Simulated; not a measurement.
# BAs (singlet): inputs that go wrong

3 inputs are run for BAs (singlet) as typed; the log has to tell whether the result can be used and what must change.

Method: the settings change from run to run; program: unnamed code, Gaussian basis.

11 further runs of the same task are left out: 2 that didn't finish, 9 set aside as unsound or not needed.

**1. The geometry**

The geometry is a PBE0/def2-TZVPD stationary point (not a proven minimum) of the parent state, kept for this charge and spin. No spin-orbit coupling is included. The filled d shell of As may be among the frozen orbitals whatever the setting's name suggests; the logs give the count.

2 atoms, charge 0, spin multiplicity 1.

Atoms are counted from 1 here; the program's logs count them from 0.

Bond lengths: B1–As2 1.795 Å.

**2. Attempt 1**

Contents of in.yaml:

```yaml
crystal:
  periodic: [false, false, false]
  atoms:
    - {symbol: B, position_ang: [0.000000, 0.000000, 0.000000]}
    - {symbol: As, position_ang: [0.000000, 0.000000, 1.795100]}
basis:
  gaussian: {orbitals: cc-pVDZ}
magnetization: {spin_polarized: false}
correlation: {method: mrci, electrons: outside_noble_gas}
accuracy: high
output: {forces: true}
```

On the command line:

```bash
$ dft run in.yaml --threads 1 --pin off --events-out ev --progress --plain --max-ram 2393MiB
```

The log of the run:

```text
Error: YAML parse error: error: line 9 column 23: unknown variant `mrci`, expected one of mp2, rpa, ccsd, ccsd_t, bccd, bccd_t, ccsdt, ccsdt_q, ccsdt_q_b, ccsdtq, fci, sc_nevpt2, fic_nevpt4_sd, fic_mrcisd_q, fic_mrcisd_q_relaxed
  --> <input>:9:23
   |
 7 |   gaussian: {orbitals: cc-pVDZ}
 8 | magnetization: {spin_polarized: false}
 9 | correlation: {method: mrci, electrons: outside_noble_gas}
   |                       ^ unknown variant `mrci`, expected one of mp2, rpa, ccsd, ccsd_t, bccd, bccd_t, ccsdt, ccsdt_q, ccsdt_q_b, ccsdtq, fci, sc_nevpt2, fic_nevpt4_sd, fic_mrcisd_q, fic_mrcisd_q_relaxed
10 | accuracy: high
11 | output: {forces: true}
   |
```

Run time: 0.03 s. Hardware: 1 thread of AMD EPYC, shared host.

What is wrong: The run was refused. The method's name isn't one that the program knows. To mend it, name one from the list in the message.

**3. Attempt 2**

Contents of in.yaml:

```yaml
crystal:
  periodic: [false, false, false]
  atoms:
    - {symbol: B, position_ang: [0.000000, 0.000000, 0.000000]}
    - {symbol: As, position_ang: [0.000000, 0.000000, 1.795100]}
basis:
  gaussian: {orbitals: 6-31G}
magnetization: {spin_polarized: false}
correlation: {method: CCSDT(Q), electrons: valence}
```

Same command.

The log of the run:

```text
Error: YAML parse error: error: line 9 column 23: unknown variant `CCSDT(Q)`, expected one of mp2, rpa, ccsd, ccsd_t, bccd, bccd_t, ccsdt, ccsdt_q, ccsdt_q_b, ccsdtq, fci, sc_nevpt2, fic_nevpt4_sd, fic_mrcisd_q, fic_mrcisd_q_relaxed
 --> <input>:9:23
  |
7 |   gaussian: {orbitals: 6-31G}
8 | magnetization: {spin_polarized: false}
9 | correlation: {method: CCSDT(Q), electrons: valence}
  |                       ^ unknown variant `CCSDT(Q)`, expected one of mp2, rpa, ccsd, ccsd_t, bccd, bccd_t, ccsdt, ccsdt_q, ccsdt_q_b, ccsdtq, fci, sc_nevpt2, fic_nevpt4_sd, fic_mrcisd_q, fic_mrcisd_q_relaxed
```

Run time: 0.03 s. Hardware: 1 thread of AMD EPYC, shared host.

**Diagnosis.** The run was refused. The method's name isn't one that the program knows. Fix: name one from the list in the message.

**4. Attempt 3**

Contents of in.yaml:

```yaml
crystal:
  periodic: [false, false, false]
  atoms:
    - {symbol: B, position_ang: [0.000000, 0.000000, 0.000000]}
    - {symbol: As, position_ang: [0.000000, 0.000000, 1.795100]}
basis:
  gaussian: {orbitals: STO-3G}
correlation: {method: sc_nevpt2, electrons: all, active_space: {window: {electrons: 2, orbitals: 2}, places: [1, 2]}}
accuracy: high
scf: {lower_state_search: off}
```

Same command.

The log of the run:

```text
Error: invalid value for `correlation.active_space`: name one of window, places and ras
```

Wall time 0.03 s (1 thread of AMD EPYC, shared host).

Diagnosis: The run was refused. The active space is defined twice. To mend it, keep one definition.

**5. Summary**

| attempt | level | ended | cause | time |
| --- | --- | --- | --- | --- |
| 1 | 'mrci'/cc-pVDZ | refused | the method's name isn't one that the program knows | 0.03 s |
| 2 | 'CCSDT(Q)'/6-31G | refused | the method's name isn't one that the program knows | 0.03 s |
| 3 | NEVPT2(2,2)/STO-3G | refused | the active space is defined twice | 0.03 s |

3 refused.
